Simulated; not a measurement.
# In2Ge: one candidate structure

Where does In2Ge go from the start given, CaC2 type (I4/mmm, No. 139)?

Computed with an electronic-structure code (DFT PBE, scalar-relativistic, plane waves, PAW, unless a step's input says otherwise).

### 1 The structure to begin with

It takes space group I4/mmm (No. 139, tetragonal). Conventional cell: a = 4.397 Å, b = 4.397 Å, c = 7.211 Å, α = 90.00°, β = 90.00°, γ = 90.00°. Around In (site symmetry 4mm) lie 1 In at 1.34 Å. Ge (site symmetry 4/mmm) has 10 In at 2.93 to 3.18 Å as nearest neighbours.

Coordinates:

```xyz
3
Lattice="-2.1984 2.1984 3.6056 2.1984 -2.1984 3.6056 2.1984 2.1984 -3.6056" Properties=species:S:1:pos:R:3 pbc="T T T"
In    0.0000    0.0000    4.2762
In    0.0000    0.0000    2.9349
Ge    0.0000    0.0000    0.0000
```

### 2 Quick check of gap, pressure and forces

Contents of input.yaml:

```yaml
crystal:
  lattice:
    - [-2.1983767679, 2.1983767679, 3.6055639535]
    - [2.1983767679, -2.1983767679, 3.6055639535]
    - [2.1983767679, 2.1983767679, -3.6055639535]
  atoms:
    - { symbol: In, position: [0.593, 0.593, 0.0] }
    - { symbol: In, position: [0.407, 0.407, 0.0] }
    - { symbol: Ge, position: [0.0, 0.0, 0.0] }
basis:
  ecutwfc: 420
kpoints:
  mp_grid: { grid: [6, 6, 6] }
hamiltonian:
  xc: pbe
scf:
  occupations: { method: gaussian, width: 0.1 }
  lower_state_search: "off"
output:
  forces: true
  stress: true
  eigenvalues: true
```

Run with:

```sh
dft run input.yaml --threads 1 --pin off --max-ram 2560MiB --backend cpu --events-out ev --progress --plain --runs-dir out
```

Log (excerpt; [...] marks lines left out):

```text
Warning: RAYON_NUM_THREADS=1 ignored (pool sized by the plan → 1); use --threads N
[...]
Pseudopotentials: kind: paw
Pseudopotential: In, paw, valence charge 13, recommended cutoff 420 eV (normal), In.paw
Pseudopotential: Ge, paw, valence charge 14, recommended cutoff 420 eV (normal), Ge.paw
Functional definition: PBE
[...]
Crystal: 3 atoms, lattice volume = 69.701 Å³
Basis set: ecut = 420 eV, 1349 PW (Γ), exchange–correlation on 64×64×64 points (8 copies of the dense FFT grid, shifted against one another)
Bands: 24, of which v1, the nominal top of the filled ones, is band 20 counted from 1 (19 counted from 0)
Symmetry: 16 space group operations
Space group: I4/mmm (ITA 139), of the structure as read, at distance tolerance 4.1e-5 Å
[...]
SCF iter   9: F=-15434.848155 eV  HF=-15434.848155 eV  |F-HF|=2.76e-8  |Δ(HF+E_count)|=   1.25e-6  Δρ=1.08e-5  dr2=6.53e-8  ethr=2.50e-10  ⟨swp⟩=8.2  Hψ=5188  notcnv=0
[...]
SCF converged after 9 iterations
Free energy (F): -15434.848155 eV
[...]
E sigma→0 (E₀):  -15434.844653 eV
Entropy (-TS):   -0.007003 eV (-2.334 meV/atom)
Fermi energy:    10.697314 eV
[...]
--- Forces (eV/Å), atoms counted from 1 ---
  atom   1  In     0.00000000     0.00000000   194.75530134
  atom   2  In     0.00000000     0.00000000  -194.75530134
  atom   3  Ge    -0.00000000     0.00000000     0.00000000
[...]
--- Stress (GPa, compression-positive) ---
        0.940560       0.000000       0.000000
        0.000000       0.940560       0.000000
        0.000000      -0.000000     597.790177
  P = ⅓ Tr σ = 199.8904 GPa (1998.904 kbar)
--- Band table (eV; the first three rows and the last of 30) ---
[... band rows left out ...]
[...]
```

Wall time 5.8 s (1 thread of Arm Neoverse V1, shared host); peak memory 0.35 GiB.

The probe gives pressure 199.9 GPa, largest force 194.76 eV/Å, gap on this mesh none (metal). Stress or forces are large, so a loose relaxation on a coarse mesh comes first.

### 3 Coarse relaxation

input.yaml, as its differences from that of step 2:

```diff
@@ -22 +22,6 @@
   eigenvalues: true
+relax:
+  adjacent_minimum: "off"
+  f_tol: 0.04
+  max_steps: 70
+  cell: { stress_tol: 0.4 }
```

Run with:

```sh
dft run input.yaml --threads 1 --pin off --max-ram 2560MiB --backend cpu --events-out ev --progress --plain --runs-dir out
```

Log:

```text
Warning: RAYON_NUM_THREADS=1 ignored (pool sized by the plan → 1); use --threads N
Engine: dft, aarch64-unknown-linux-gnu
[... 4 set-up lines as earlier in the session ...]
  parameter kappa = 0.804
  parameter beta = 0.06672455060314922
  exchange = pbe_x(kappa = kappa, mu = beta*pi^2/3)
  correlation = pbe_c(beta = beta)
Crystal: 3 atoms, lattice volume = 69.701 Å³
Basis set: ecut = 420 eV, 1349 PW (Γ), exchange–correlation on 64×64×64 points (8 copies of the dense FFT grid, shifted against one another)
Bands: 24, of which v1, the nominal top of the filled ones, is band 20 counted from 1 (19 counted from 0)
[... 2 set-up lines as earlier in the session ...]
k-points: 30 of 216
Non-local potential: In, projectors of the file, l = 0: 2, l = 1: 2, l = 2: 2, l = 3: 2
Non-local potential: Ge, projectors of the file, l = 0: 2, l = 1: 2, l = 2: 3, l = 3: 1
PAW form: soft (Blöchl's): semilocal exchange-correlation on the pseudo side does not see the compensation charge
PAW one-centre angular grid: In, 590 points (default); XC on 64 Gauss nodes
PAW one-centre angular grid: Ge, 590 points (default); XC on 64 Gauss nodes
Initial density: superposition of atomic densities (neutral atoms: chi_scale 0, normalization atom), corrected by the library's trained network
Initial wavefunctions: pseudopotential atomic-orbital guess
Functional: x = pbe(κ = 0.804, μ = 0.2195149727645171), c = pbe(β = 0.06672455060314922)
SCF iter   1: F=—  HF=-15455.076477 eV  |F-HF|=—  |Δ(HF+E_count)|=         —  Δρ=2.57e-1  dr2=5.56e1  ethr=1.77e-3  ⟨swp⟩=8.1  Hψ=4730  notcnv=0
preconditioner: auto → LDOS  [metal: Δε(μ)=0.033 eV  Ē_g=21.476 eV  σ=0.100 eV  W_gap=0.18  n_scr=14 (ndim 8)  ℏωp=25.9 eV  f_vac=0.162  D(μ)=2.23/eV (n_scr^D=14)  β→1.0]
SCF iter   2: F=—  HF=-15437.902604 eV  |F-HF|=—  |Δ(HF+E_count)|=    1.72e1  Δρ=1.46e-1  dr2=1.12e1  ethr=1.77e-3  ⟨swp⟩=6.6  Hψ=3019  notcnv=0  defer=4
SCF iter   3: F=—  HF=-15435.286155 eV  |F-HF|=—  |Δ(HF+E_count)|=    2.62e0  Δρ=5.41e-2  dr2=2.05e0  ethr=1.77e-3  ⟨swp⟩=4.4  Hψ=2560  notcnv=0
SCF iter   4: F=—  HF=-15434.877549 eV  |F-HF|=—  |Δ(HF+E_count)|=   4.09e-1  Δρ=1.49e-2  dr2=1.53e-1  ethr=1.77e-3  ⟨swp⟩=3.5  Hψ=1698  notcnv=0
SCF iter   5: F=—  HF=-15434.850337 eV  |F-HF|=—  |Δ(HF+E_count)|=   2.72e-2  Δρ=3.75e-3  dr2=7.08e-3  ethr=3.82e-4  ⟨swp⟩=2.6  Hψ=1662  notcnv=0  defer=1
SCF iter   6: F=—  HF=-15434.848096 eV  |F-HF|=—  |Δ(HF+E_count)|=   2.24e-3  Δρ=7.20e-4  dr2=2.74e-4  ethr=1.77e-5  ⟨swp⟩=2.0  Hψ=1328  notcnv=0  defer=1
SCF iter   7: F=—  HF=-15434.848163 eV  |F-HF|=—  |Δ(HF+E_count)|=   6.75e-5  Δρ=2.35e-4  dr2=2.85e-5  ethr=6.84e-7  ⟨swp⟩=2.1  Hψ=1323  notcnv=0  defer=1
SCF iter   8: F=—  HF=-15434.848154 eV  |F-HF|=—  |Δ(HF+E_count)|=   9.77e-6  Δρ=5.30e-5  dr2=1.86e-6  ethr=7.13e-8  ⟨swp⟩=2.0  Hψ=1321  notcnv=0  defer=1
SCF iter   9: F=-15434.848155 eV  HF=-15434.848155 eV  |F-HF|=2.71e-8  |Δ(HF+E_count)|=   1.23e-6  Δρ=1.10e-5  dr2=6.74e-8  ethr=2.50e-10  ⟨swp⟩=8.1  Hψ=5212  notcnv=0
SCF 1 converged in 9 iterations: F = -15434.848155 eV  dr2 = 6.74e-8
relax step   1: F+E_penalty+E_count = -15434.84815492 eV  Δ(F+E_penalty+E_count) = +0.000e0 eV  max|allowed force component| = 1.948e2 eV/Å  Δτ_max = 0.0000 Å  P = +199.890 GPa  Ω = 69.701 Å³  (9 SCF iters, dr2 threshold 1.00e-7 eV, accepted)
Crystal: 3 atoms, lattice volume = 70.778 Å³
Basis set: ecut = 420 eV, 1365 PW (Γ), exchange–correlation on 64×64×64 points (8 copies of the dense FFT grid, shifted against one another)
Initial density: handed on by an earlier stage of this run
Initial wavefunctions: those handed on with the density
iter 1 solved again at ethr=1.72e-3 eV; its pass at ethr=3.10e-3 eV (dr2=6.88e-1 eV) is discarded
SCF iter   1: F=—  HF=-15478.272415 eV  |F-HF|=—  |Δ(HF+E_count)|=         —  Δρ=4.28e-2  dr2=6.87e-1  ethr=1.72e-3  ⟨swp⟩=1.0  Hψ=4936  notcnv=0
preconditioner: auto → Kerker (q_TF=auto, 2.481 Å⁻¹)  [metal: Δε(μ)=0.100 eV  Ē_g=18.222 eV  σ=0.100 eV  W_gap=0.47  n_scr=14 (ndim 8)  ℏωp=27.9 eV  f_vac=0.000  D(μ)=1.59/eV (n_scr^D=10)]
SCF iter   2: F=—  HF=-15477.820778 eV  |F-HF|=—  |Δ(HF+E_count)|=   4.52e-1  Δρ=1.76e-2  dr2=8.67e-2  ethr=1.72e-3  ⟨swp⟩=2.9  Hψ=1326  notcnv=0
SCF iter   3: F=—  HF=-15477.777556 eV  |F-HF|=—  |Δ(HF+E_count)|=   4.32e-2  Δρ=4.23e-3  dr2=6.77e-3  ethr=2.17e-4  ⟨swp⟩=2.0  Hψ=1436  notcnv=0  defer=1
SCF iter   4: F=—  HF=-15477.777949 eV  |F-HF|=—  |Δ(HF+E_count)|=   3.93e-4  Δρ=8.28e-4  dr2=6.17e-4  ethr=1.69e-5  ⟨swp⟩=2.2  Hψ=1326  notcnv=0  defer=1
SCF iter   5: F=—  HF=-15477.777692 eV  |F-HF|=—  |Δ(HF+E_count)|=   2.57e-4  Δρ=4.48e-4  dr2=2.53e-4  ethr=1.54e-6  ⟨swp⟩=2.0  Hψ=1291  notcnv=0  defer=1
SCF iter   6: F=—  HF=-15477.777559 eV  |F-HF|=—  |Δ(HF+E_count)|=   1.33e-4  Δρ=1.54e-4  dr2=2.69e-5  ethr=6.31e-7  ⟨swp⟩=2.4  Hψ=1274  notcnv=0  defer=1
SCF iter   7: F=—  HF=-15477.777559 eV  |F-HF|=—  |Δ(HF+E_count)|=   1.80e-7  Δρ=3.69e-5  dr2=1.64e-6  ethr=6.74e-8  ⟨swp⟩=2.9  Hψ=1156  notcnv=0  defer=1
SCF iter   8: F=-15477.777559 eV  HF=-15477.777559 eV  |F-HF|=4.47e-8  |Δ(HF+E_count)|=   3.61e-7  Δρ=1.18e-5  dr2=1.21e-7  ethr=7.50e-10  ⟨swp⟩=7.2  Hψ=3339  notcnv=0
SCF 2 converged in 8 iterations: F = -15477.777559 eV  dr2 = 1.21e-7
relax step   2: F+E_penalty+E_count = -15477.77755920 eV  Δ(F+E_penalty+E_count) = -4.293e1 eV  max|allowed force component| = 4.596e1 eV/Å  Δτ_max = 0.1948 Å  P = +64.784 GPa  Ω = 70.778 Å³  energy of the carried Pulay correction = -1.990e-2 eV  (8 SCF iters, dr2 threshold 3.00e-7 eV, accepted)
Crystal: 3 atoms, lattice volume = 74.662 Å³
Basis set: ecut = 420 eV, 1477 PW (Γ), exchange–correlation on 64×64×64 points (8 copies of the dense FFT grid, shifted against one another)
iter 1 solved again at ethr=1.17e-4 eV; its pass at ethr=3.10e-3 eV (dr2=4.66e-2 eV) is discarded
SCF iter   1: F=—  HF=-15483.395051 eV  |F-HF|=—  |Δ(HF+E_count)|=         —  Δρ=9.48e-3  dr2=4.68e-2  ethr=1.17e-4  ⟨swp⟩=1.1  Hψ=4119  notcnv=0
preconditioner: auto → Kerker (q_TF=auto, 2.459 Å⁻¹)  [metal: Δε(μ)=0.044 eV  Ē_g=17.941 eV  σ=0.100 eV  W_gap=0.24  n_scr=14 (ndim 8)  ℏωp=27.2 eV  f_vac=0.000  D(μ)=1.85/eV (n_scr^D=14)]
SCF iter   2: F=—  HF=-15483.379319 eV  |F-HF|=—  |Δ(HF+E_count)|=   1.57e-2  Δρ=4.13e-3  dr2=9.21e-3  ethr=1.17e-4  ⟨swp⟩=2.0  Hψ=1198  notcnv=0
SCF iter   3: F=—  HF=-15483.377194 eV  |F-HF|=—  |Δ(HF+E_count)|=   2.13e-3  Δρ=8.91e-4  dr2=6.99e-4  ethr=2.30e-5  ⟨swp⟩=2.0  Hψ=1121  notcnv=0
SCF iter   4: F=—  HF=-15483.377134 eV  |F-HF|=—  |Δ(HF+E_count)|=   5.98e-5  Δρ=2.11e-4  dr2=4.21e-5  ethr=1.75e-6  ⟨swp⟩=3.0  Hψ=1334  notcnv=0
SCF iter   5: F=—  HF=-15483.377140 eV  |F-HF|=—  |Δ(HF+E_count)|=   6.18e-6  Δρ=1.21e-4  dr2=1.19e-5  ethr=1.05e-7  ⟨swp⟩=2.0  Hψ=1320  notcnv=0
SCF iter   6: F=—  HF=-15483.377133 eV  |F-HF|=—  |Δ(HF+E_count)|=   6.79e-6  Δρ=3.82e-5  dr2=1.80e-6  ethr=2.97e-8  ⟨swp⟩=2.0  Hψ=1319  notcnv=0
SCF iter   7: F=-15483.377134 eV  HF=-15483.377134 eV  |F-HF|=1.19e-8  |Δ(HF+E_count)|=   5.12e-7  Δρ=9.93e-6  dr2=9.37e-8  ethr=7.50e-10  ⟨swp⟩=6.2  Hψ=3174  notcnv=0
SCF 3 converged in 7 iterations: F = -15483.377134 eV  dr2 = 9.37e-8
relax step   3: F+E_penalty+E_count = -15483.37713363 eV  Δ(F+E_penalty+E_count) = -5.600e0 eV  max|allowed force component| = 2.555e1 eV/Å  Δτ_max = 0.0353 Å  P = +36.211 GPa  Ω = 74.662 Å³  energy of the carried Pulay correction = -8.769e-2 eV  (7 SCF iters, dr2 threshold 3.00e-7 eV, accepted)
[... from here on, the SCF cycles and remarks between the steps are left out ...]
relax step   4: F+E_penalty+E_count = -15487.21435364 eV  Δ(F+E_penalty+E_count) = -3.837e0 eV  max|allowed force component| = 1.140e1 eV/Å  Δτ_max = 0.0590 Å  P = +16.307 GPa  Ω = 78.184 Å³  energy of the carried Pulay correction = -1.443e-1 eV  (7 SCF iters, dr2 threshold 3.00e-7 eV, accepted)
relax step   5: F+E_penalty+E_count = -15488.83704033 eV  Δ(F+E_penalty+E_count) = -1.623e0 eV  max|allowed force component| = 5.445e0 eV/Å  Δτ_max = 0.0513 Å  P = +7.162 GPa  Ω = 80.282 Å³  energy of the carried Pulay correction = -1.760e-1 eV  (7 SCF iters, dr2 threshold 3.00e-7 eV, accepted)
relax step   6: F+E_penalty+E_count = -15489.61946182 eV  Δ(F+E_penalty+E_count) = -7.824e-1 eV  max|allowed force component| = 2.317e0 eV/Å  Δτ_max = 0.0518 Å  P = +2.132 GPa  Ω = 80.736 Å³  energy of the carried Pulay correction = -1.827e-1 eV  (7 SCF iters, dr2 threshold 3.00e-7 eV, accepted)
relax step   7: F+E_penalty+E_count = -15489.87087074 eV  Δ(F+E_penalty+E_count) = -2.514e-1 eV  max|allowed force component| = 1.124e0 eV/Å  Δτ_max = 0.0411 Å  P = +0.414 GPa  Ω = 80.182 Å³  energy of the carried Pulay correction = -1.745e-1 eV  (7 SCF iters, dr2 threshold 3.00e-7 eV, accepted)
relax step   8: F+E_penalty+E_count = -15489.99297471 eV  Δ(F+E_penalty+E_count) = -1.221e-1 eV  max|allowed force component| = 3.898e-1 eV/Å  Δτ_max = 0.0553 Å  P = +0.647 GPa  Ω = 78.547 Å³  energy of the carried Pulay correction = -1.499e-1 eV  (7 SCF iters, dr2 threshold 3.00e-7 eV, accepted)
relax step   9: F+E_penalty+E_count = -15489.98790415 eV  Δ(F+E_penalty+E_count) = +5.071e-3 eV  max|allowed force component| = 6.624e-2 eV/Å  Δτ_max = 0.0416 Å  P = -0.894 GPa  Ω = 80.054 Å³  energy of the carried Pulay correction = -1.726e-1 eV  (6 SCF iters, dr2 threshold 3.00e-7 eV, accepted)
relax step  10: F+E_penalty+E_count = -15490.01159279 eV  Δ(F+E_penalty+E_count) = -2.369e-2 eV  max|allowed force component| = 6.197e-4 eV/Å  Δτ_max = 0.0063 Å  P = -0.065 GPa  Ω = 78.773 Å³  energy of the carried Pulay correction = -1.533e-1 eV  (5 SCF iters, dr2 threshold 3.00e-7 eV, accepted)
relax step  11: F+E_penalty+E_count = -15490.07586100 eV  Δ(F+E_penalty+E_count) = -6.427e-2 eV  max|allowed force component| = 1.168e-3 eV/Å  Δτ_max = 0.0000 Å  P = -1.155 GPa  Ω = 78.773 Å³  stress off target by 2.43e0 GPa  SCF on the basis re-selected at this cell (its energy is not comparable with the rows above)  (7 SCF iters)
relax step  12: F+E_penalty+E_count = -15490.16133872 eV  Δ(F+E_penalty+E_count) = -8.548e-2 eV  max|allowed force component| = 1.493e-2 eV/Å  Δτ_max = 0.0064 Å  P = +0.419 GPa  Ω = 73.836 Å³  energy of the carried Pulay correction = +1.121e-3 eV  (6 SCF iters, dr2 threshold 3.00e-7 eV, accepted)
relax step  13: F+E_penalty+E_count = -15490.17470406 eV  Δ(F+E_penalty+E_count) = -1.337e-2 eV  max|allowed force component| = 8.963e-2 eV/Å  Δτ_max = 0.0066 Å  P = +1.061 GPa  Ω = 72.455 Å³  energy of the carried Pulay correction = +1.440e-3 eV  (5 SCF iters, dr2 threshold 3.00e-7 eV, accepted)
relax step  14: F+E_penalty+E_count = -15490.20006915 eV  Δ(F+E_penalty+E_count) = -2.537e-2 eV  max|allowed force component| = 3.815e-3 eV/Å  Δτ_max = 0.0301 Å  P = +0.797 GPa  Ω = 72.363 Å³  energy of the carried Pulay correction = +1.442e-3 eV  (6 SCF iters, dr2 threshold 3.00e-7 eV, accepted)
relax step  15: F+E_penalty+E_count = -15490.20226994 eV  Δ(F+E_penalty+E_count) = -2.201e-3 eV  max|allowed force component| = 3.810e-2 eV/Å  Δτ_max = 0.0017 Å  P = -0.250 GPa  Ω = 74.014 Å³  energy of the carried Pulay correction = +1.042e-3 eV  (5 SCF iters, dr2 threshold 3.00e-7 eV, accepted)
Basis set: ecut = 420 eV, 1461 PW (Γ), exchange–correlation on 80×80×80 points (8 copies of the dense FFT grid, shifted against one another)
iter 1 solved again at ethr=2.41e-7 eV; its pass at ethr=3.10e-3 eV (dr2=9.62e-5 eV) is discarded
SCF iter   1: F=—  HF=-15490.197075 eV  |F-HF|=—  |Δ(HF+E_count)|=         —  Δρ=1.13e-3  dr2=2.42e-5  ethr=2.41e-7  ⟨swp⟩=2.4  Hψ=4671  notcnv=0
preconditioner: auto → Kerker (q_TF=auto, 2.462 Å⁻¹)  [metal: Δε(μ)=0.097 eV  Ē_g=17.051 eV  σ=0.100 eV  W_gap=0.46  n_scr=14 (ndim 8)  ℏωp=27.3 eV  f_vac=0.000  D(μ)=1.41/eV (n_scr^D=10)]
SCF iter   2: F=—  HF=-15490.200553 eV  |F-HF|=—  |Δ(HF+E_count)|=   3.48e-3  Δρ=5.76e-4  dr2=6.53e-6  ethr=6.05e-8  ⟨swp⟩=2.1  Hψ=1314  notcnv=0
SCF iter   3: F=—  HF=-15490.201728 eV  |F-HF|=—  |Δ(HF+E_count)|=   1.18e-3  Δρ=7.24e-5  dr2=1.44e-7  ethr=1.63e-8  ⟨swp⟩=2.7  Hψ=1247  notcnv=0
SCF iter   4: F=—  HF=-15490.201747 eV  |F-HF|=—  |Δ(HF+E_count)|=   1.86e-5  Δρ=5.87e-6  dr2=1.81e-8  ethr=3.59e-10  ⟨swp⟩=2.0  Hψ=1319  notcnv=0
SCF iter   5: F=—  HF=-15490.201747 eV  |F-HF|=—  |Δ(HF+E_count)|=   2.83e-9  Δρ=2.04e-6  dr2=2.37e-9  ethr=4.54e-11  ⟨swp⟩=2.1  Hψ=1311  notcnv=0
SCF iter   6: F=-15490.201747 eV  HF=-15490.201747 eV  |F-HF|=5.09e-11  |Δ(HF+E_count)|=   4.79e-9  Δρ=4.69e-7  dr2=2.29e-10  ethr=4.80e-12  ⟨swp⟩=4.0  Hψ=2176  notcnv=0
SCF 16 converged in 6 iterations: F = -15490.201747 eV  dr2 = 2.29e-10
relax step  16: F+E_penalty+E_count = -15490.20174667 eV  Δ(F+E_penalty+E_count) = +5.233e-4 eV  max|allowed force component| = 3.800e-2 eV/Å  Δτ_max = 0.0000 Å  P = -0.242 GPa  Ω = 74.014 Å³  stress off target by 3.35e-1 GPa  SCF on the basis re-selected at this cell (its energy is not comparable with the rows above)  (6 SCF iters)
basis re-selected at this cell: Δ(F+E_penalty+E_count) = +5.233e-4 eV, ΔP = +0.008 GPa vs the last step (what re-selecting the basis moved, of the pressure what is left beyond the Pulay correction that the steps carried, after the strain that the cell walked since its last selection, with what the two solves' SCF thresholds leave and, on support functions, any second-order correction that the steps lacked; it is no measure of the basis error at this ecutwfc). The dense FFT grid was sized anew with the basis: this SCF ran on 40×40×40 points, the steps before it on 36×36×36, so part of this shift can come from that change (see relax.cell in the input reference). This SCF's stress stands 3.35e-1 GPa from its target on what of the cell is left free (relax.cell.stress_tol is 4.00e-1 GPa) and its largest allowed force component is 3.80e-2 eV/Å (relax.f_tol is 4.00e-2 eV/Å): within both
SCF converged after 6 iterations
Free energy (F): -15490.201747 eV
Harris-Foulkes:  -15490.201747 eV  (|F-HF|=5.09e-11)
Internal energy: -15490.194713 eV  (E = F + TS)
E sigma→0 (E₀):  -15490.198230 eV
Entropy (-TS):   -0.007033 eV (-2.344 meV/atom)
Fermi energy:    9.839084 eV
--- Per-component energies (eV) ---
  E_band       = -183.759887
  E_kinetic    = 591.674774
  E_local      = -4441.084214  (includes V_loc(G=0)·N_el)
  E_nonlocal   = 1147.076447
  E_hartree    = 1843.143473
  E_xc         = -506.603691
  E_vxc        = -263.187413  (∫ρ·V_xc dr)
  E_paw        = -10320.810811  (= ΣΔE_a)
  E_vpaw       = -904.527024  (= ΣTr[D̂ρ^β])
  E_aug_tail   = 0.000395  (compensation charges beyond the density's cutoff)
  E_ewald      = -3803.591086
  E_smearing   = -0.007033  (= −TS)
  E_closure    = -0.000000  (closes the sum)
  Σ components = -15490.201747   (vs F -15490.201747, Δ=0.00e0)
--- Forces (eV/Å), atoms counted from 1 ---
  atom   1  In    -0.00000000     0.00000000    -0.03799701
  atom   2  In    -0.00000000     0.00000000     0.03799701
  atom   3  Ge     0.00000000     0.00000000    -0.00000000
  max |Σ_I F_I| component: 2.08e-17 eV/Å
--- Stress (GPa, compression-positive) ---
       -0.334826      -0.000000       0.000000
       -0.000000      -0.334826       0.000000
        0.000000       0.000000      -0.055637
  P = ⅓ Tr σ = -0.2418 GPa (-2.418 kbar)
--- Band table (eV; the first three rows and the last of 30) ---
  k-point 0: bands = ["-14.7405", "-14.7366", "-14.7366", "-14.7287", "-14.7281", "-4.7473", "-4.7050", "-4.6942", "-4.6364", "-4.6364", "-4.6203", "-4.5756", "-4.5756", "-4.5732", "-4.4655", "-0.6989", "5.3801", "6.7473", "10.0925", "10.4478", "10.4478", "11.4855", "12.2068", "12.2068"]
  k-point 1: bands = ["-14.7396", "-14.7372", "-14.7371", "-14.7292", "-14.7261", "-4.7753", "-4.7139", "-4.6932", "-4.6554", "-4.6294", "-4.6098", "-4.5819", "-4.5705", "-4.5331", "-4.4474", "-0.1598", "5.4332", "7.2919", "8.1920", "8.9070", "9.2477", "10.6219", "13.4874", "14.7152"]
  k-point 2: bands = ["-14.7382", "-14.7381", "-14.7377", "-14.7315", "-14.7209", "-4.8445", "-4.7015", "-4.6905", "-4.6626", "-4.6299", "-4.6099", "-4.5677", "-4.5328", "-4.5207", "-4.4228", "1.3653", "4.8456", "7.2042", "7.8486", "8.9192", "8.9232", "9.0768", "9.3293", "15.3113"]
  k-point 29: bands = ["-14.7407", "-14.7366", "-14.7366", "-14.7288", "-14.7281", "-4.8569", "-4.7655", "-4.7378", "-4.7378", "-4.6935", "-4.5552", "-4.4774", "-4.4624", "-4.4624", "-4.4382", "0.2483", "1.9763", "8.3139", "9.3290", "9.3290", "12.7146", "14.0910", "15.4987", "15.6328"]
--- Relaxed structure (14 steps of the walk, 14 accepted, 2 SCFs on fresh bases) ---
  F+E_penalty+E_count = -15490.20174667 eV   max|allowed force component| = 3.800e-2 eV/Å   (the final SCF, on the basis selected at the relaxed cell)
  cell:  # Å, volume = 74.0141 Å³
    - [-1.9470269542529957, 1.9470269542529957, 4.881021955787872]
    - [1.9470269542529957, -1.9470269542529957, 4.881021955787872]
    - [1.9470269542529957, 1.9470269542529957, -4.881021955787872]
  atoms:
    - { symbol: In, position: [0.6599217977387863, 0.6599217977387863, -4.482066935437988e-35] }
    - { symbol: In, position: [0.34007820226121377, 0.34007820226121377, -4.113998302577299e-35] }
    - { symbol: Ge, position: [1.2429037558067965e-18, 1.2429037558067965e-18, -1.0528086196479993e-34] }
```

Run time: 72 s. Hardware: 1 thread of Arm Neoverse V1, shared host; peak memory 0.4 GiB.

The steps of the relaxation:

```
step  E - E(step 1) (eV/cell)  largest force component (eV/Å)  pressure (GPa)  volume (Å³)
   1                   0.0000                        194.7553          199.89        69.70
   2                 -42.9294                         45.9643           64.78        70.78
   3                 -48.5290                         25.5494           36.21        74.66
   4                 -52.3662                         11.3997           16.31        78.18
   5                 -53.9889                          5.4452            7.16        80.28
   6                 -54.7713                          2.3174            2.13        80.74
   7                 -55.0227                          1.1244            0.41        80.18
   8                 -55.1448                          0.3898            0.65        78.55
   9                 -55.1397                          0.0662           -0.89        80.05
  10                 -55.1634                          0.0006           -0.06        78.77
  11                 -55.2277                          0.0012           -1.15        78.77
  12                 -55.3132                          0.0149            0.42        73.84
  13                 -55.3265                          0.0896            1.06        72.46
  14                 -55.3519                          0.0038            0.80        72.36
  15                 -55.3541                          0.0381           -0.25        74.01
  16                 -55.3536                          0.0380           -0.24        74.01
```

Step 1 is the start. Steps 11, 16 each repeat the geometry before them on a plane-wave basis chosen anew, so the energy can jump there without any move. The walk judges its steps with a correction for the finite basis (Pulay term) that this column leaves out, so accepted steps can climb here and lower ones be refused.

Lengths and angles in the start's conventional setting:

|  | before | after | change |
| --- | --- | --- | --- |
| a (Å) | 4.397 | 3.894 | -11.4 % |
| b (Å) | 4.397 | 3.894 | -11.4 % |
| c (Å) | 7.211 | 9.762 | +35.4 % |
| volume (Å³/atom) | 23.23 | 24.67 | +6.2 % |
| shortest distance (Å) | 1.341 | 3.122 | +132.8 % |
| space group (0.01 Å) | I4/mmm | I4/mmm | same |

Forces and stress were held to the start's 16 operations: a distortion of lower symmetry was not tested.

(Continued in part 2 of 2.)
